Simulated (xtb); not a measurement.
# One shape, several levels: C2H4InN (SMILES [CH3][InH][C]#N)

We compute a comparison of 3 runs (GFN-FF, GFN0-xTB, GFN1-xTB) of C2H4InN. 

The results are computed with xtb 6.7.1.

2 further runs of the same task are left out: 2 set aside as unsound or not needed.

## 1. The system as given

C2H4InN has 8 atoms, charge 0, and is taken as a singlet. As SMILES, `[CH3][InH][C]#N`. The shape was relaxed beforehand at GFN2-xTB.

Bond lengths: C1–In2 2.222 Å, In2–C3 2.188 Å, C3–N4 1.148 Å, C1–H5 1.090 Å, C1–H6 1.089 Å, C1–H7 1.089 Å, In2–H8 1.747 Å. Angles: C1–In2–C3 120.7°, In2–C3–N4 179.8°, C1–In2–H8 130.9°, C3–In2–H8 108.4°, In2–C1–H5 108.0°, In2–C1–H6 109.7°, In2–C1–H7 110.0°, H5–C1–H6 109.8°, H5–C1–H7 110.1°, H6–C1–H7 109.3°.

## 2. Energy and forces at GFN-FF (run 1)

File start.xyz:

```xyz
8
start
C     -0.91282     1.09123    -0.54475
In    -0.09611    -0.66230     0.54781
C      1.98943    -1.26931     0.28655
N      3.08378    -1.58537     0.14595
H     -0.15501     1.43070    -1.25075
H     -1.14402     1.88869     0.16066
H     -1.82007     0.80866    -1.07767
H     -0.85318    -1.75930     1.67641
```

Started as:

```console
xtb -c 0 -u 0 --gff --grad -- start.xyz | tee out.txt
```

The log of the run:

```text
* xtb version 6.7.1
[...]
         ::                     SUMMARY                     ::
         :::::::::::::::::::::::::::::::::::::::::::::::::::::
         :: total energy              -1.198767806618 Eh    ::
         :: gradient norm              0.033280862274 Eh/a0 ::
         ::.................................................::
         :: bond energy               -1.224109831207 Eh    ::
         :: angle energy               0.000453277441 Eh    ::
         :: torsion energy             0.000304851716 Eh    ::
         :: repulsion energy           0.058359716224 Eh    ::
         :: electrostat energy        -0.031159592445 Eh    ::
         :: dispersion energy         -0.002690023880 Eh    ::
         :: HB energy                  0.000000000000 Eh    ::
         :: XB energy                  0.000000000000 Eh    ::
         :: bonded atm energy          0.000073795533 Eh    ::
         :: external energy            0.000000000000 Eh    ::
         :: add. restraining           0.000000000000 Eh    ::
         :: total charge              -0.000000000000 e     ::
[...]
molecular dipole:
                 x           y           z       tot (Debye)
 q only:       -1.833       0.781       0.036       5.066
           -------------------------------------------------
          | TOTAL ENERGY               -1.198767806618 Eh   |
          | GRADIENT NORM               0.033280862274 Eh/α |
           -------------------------------------------------
########################################################################
[WARNING] Runtime exception occurred
-1- gfnff_setup: Could not read topology file.
########################################################################
[...]
```

Standard error:

```text
normal termination of xtb
```

Run time: 0.018 s. Hardware: 1 thread of Arm Neoverse V1, shared host.

## 3. Energy and gradient at GFN0-xTB (run 2)

File xcontrol:

```
$chrg 0
$spin 0
$end
```

File geom.xyz:

```xyz
8
start
C     -0.91282     1.09123    -0.54475
In    -0.09611    -0.66230     0.54781
C      1.98943    -1.26931     0.28655
N      3.08378    -1.58537     0.14595
H     -0.15501     1.43070    -1.25075
H     -1.14402     1.88869     0.16066
H     -1.82007     0.80866    -1.07767
H     -0.85318    -1.75930     1.67641
```

Started as:

```console
xtb geom.xyz --input xcontrol --gfn 0 --grad > xtb.out 2> xtb.err
```

The log of the run:

```text
* xtb version 6.7.1
[...]
          :  # basis functions                  30          :
[...]
          :  # electrons                        20          :
[...]
 Zeroth order Hamiltonian       ...        0 min,  0.000 sec ( 16.429%)
[...]
         ::                     SUMMARY                     ::
         :::::::::::::::::::::::::::::::::::::::::::::::::::::
         :: total energy             -10.633998398208 Eh    ::
         :: gradient norm              0.025877415796 Eh/a0 ::
         :: HOMO-LUMO gap              3.639169287179 eV    ::
         ::.................................................::
         :: H0 energy                -10.698051416224 Eh    ::
         :: repulsion energy           0.160740132452 Eh    ::
         :: electrostat energy        -0.084587709666 Eh    ::
         :: -> Gsolv                   0.000000000000 Eh    ::
         ::    -> Gsasa                0.000000000000 Eh    ::
         ::    -> Gshift               0.000000000000 Eh    ::
         :: dispersion energy         -0.001411293199 Eh    ::
         :: short-range corr.         -0.010688111571 Eh    ::
         :: add. restraining           0.000000000000 Eh    ::
         :: total charge               0.000000000000 e     ::
         :::::::::::::::::::::::::::::::::::::::::::::::::::::
[...]
        10        2.0000           -0.4269467             -11.6178 (HOMO)
        11                         -0.2932097              -7.9786 (LUMO)
[...]
     #   Z          covCN         q      C6AA      α(0)
     1   6          3.621    -0.563    38.631     9.055
     2  49          2.600     0.348   279.168    31.532
     3   6          1.764     0.272    25.455     8.148
     4   7          0.913    -0.619    36.545     8.749
     5   1          0.925     0.196     1.117     1.653
     6   1          0.925     0.187     1.168     1.690
     7   1          0.925     0.186     1.173     1.693
     8   1          0.895    -0.007     3.198     2.798
[...]
     #   Z sym  total        # sym  WBO       # sym  WBO       # sym  WBO
 ---------------------------------------------------------------------------
     1   6      3.932 --     6      0.957     7      0.957     5      0.955
                             2      0.839     8      0.101
     2  49      2.360 --     1      0.839     8      0.745     3      0.612
     3   6      3.580 --     4      2.830     2      0.612
     4   7      2.950 --     3      2.830
     5   1      0.983 --     1      0.955
     6   1      0.984 --     1      0.957
     7   1      0.983 --     1      0.957
     8   1      0.898 --     2      0.745     1      0.101
 ---------------------------------------------------------------------------
[...]
          | TOTAL ENERGY              -10.633998398208 Eh   |
          | GRADIENT NORM               0.025877415796 Eh/α |
          | HOMO-LUMO GAP               3.639169287179 eV   |
           -------------------------------------------------
[...]
```

Standard error:

```text
normal termination of xtb
```

Run time: 0.022 s. Hardware: 1 thread of Arm Neoverse V1, shared host.

## 4. Energy and forces at GFN1-xTB (run 3)

File input.xyz:

```xyz
8

C     -0.91282000     1.09123000    -0.54475000
In    -0.09611000    -0.66230000     0.54781000
C      1.98943000    -1.26931000     0.28655000
N      3.08378000    -1.58537000     0.14595000
H     -0.15501000     1.43070000    -1.25075000
H     -1.14402000     1.88869000     0.16066000
H     -1.82007000     0.80866000    -1.07767000
H     -0.85318000    -1.75930000     1.67641000
```

Started as:

```console
xtb input.xyz --gfn 1 --json --grad > out.txt
```

The log of the run:

```text
* xtb version 6.7.1
[...]
          :  # basis functions                  30          :
[...]
          :  # electrons                        20          :
[...]
          :  Hamiltonian                  GFN1-xTB          :
[...]
          :  net charge                          0          :
          :  unpaired electrons                  0          :
[...]
   *** convergence criteria satisfied after 9 iterations ***
[...]
         ::                     SUMMARY                     ::
         :::::::::::::::::::::::::::::::::::::::::::::::::::::
         :: total energy             -11.021537079810 Eh    ::
         :: gradient norm              0.026390209381 Eh/a0 ::
         :: HOMO-LUMO gap              5.403969789923 eV    ::
         ::.................................................::
         :: SCC energy               -11.181980098197 Eh    ::
         :: -> electrostatic           0.016222359127 Eh    ::
         :: repulsion energy           0.162448259975 Eh    ::
         :: dispersion energy         -0.002005241588 Eh    ::
         :: halogen bond corr.         0.000000000000 Eh    ::
         :: add. restraining           0.000000000000 Eh    ::
         :: total charge              -0.000000000000 e     ::
         :::::::::::::::::::::::::::::::::::::::::::::::::::::
[...]
        10        2.0000           -0.4161011             -11.3227 (HOMO)
        11                         -0.2175088              -5.9187 (LUMO)
[...]
     #   Z sym  total        # sym  WBO       # sym  WBO       # sym  WBO
 ---------------------------------------------------------------------------
     1   6      3.974 --     5      0.976     7      0.974     6      0.973
                             2      0.726     8      0.172     3      0.130
     2  49      2.303 --     1      0.726     8      0.707     3      0.690
                             4      0.104
     3   6      3.831 --     4      2.902     2      0.690     1      0.130
                             8      0.106
     4   7      3.045 --     3      2.902     2      0.104
     5   1      1.003 --     1      0.976
     6   1      1.002 --     1      0.973
     7   1      1.002 --     1      0.974
     8   1      1.004 --     2      0.707     1      0.172     3      0.106
 ---------------------------------------------------------------------------
[...]
          | TOTAL ENERGY              -11.021537079810 Eh   |
          | GRADIENT NORM               0.026390209381 Eh/α |
          | HOMO-LUMO GAP               5.403969789923 eV   |
           -------------------------------------------------
[...]
```

Standard error:

```text
normal termination of xtb
```

It took 0.022 s on 1 thread of Arm Neoverse V1, shared host.

## 5. Overview of the runs

```csv
run,level,energy (Eh),dipole moment (D),dispersion energy (kJ/mol),largest force (eV/Å),wall time
1,GFN-FF,-1.198768,5.07,-7.06,1.278,0.018 s
2,GFN0-xTB,-10.633998,6.82,-3.71,0.956,0.022 s
3,GFN1-xTB,-11.021537,4.80,-5.26,0.842,0.022 s
```

## 6. What came out

```
                       quantity         value
            run 3: total energy  -11.02154 Eh
           run 3: dipole moment        4.80 D
             run 3: HOMO energy     -11.32 eV
             run 3: LUMO energy      -5.92 eV
           run 3: HOMO–LUMO gap       5.40 eV
       run 3: dispersion energy  -5.26 kJ/mol
run 3: largest force on an atom    0.842 eV/Å
```

In words: The dipole moment (its size) runs from 4.80 D (GFN1-xTB) to 6.82 D (GFN0-xTB). Force-field and semi-empirical energies have zeros of their own, so their totals don't compare. All runs together took 0.062 s, the longest 0.022 s.
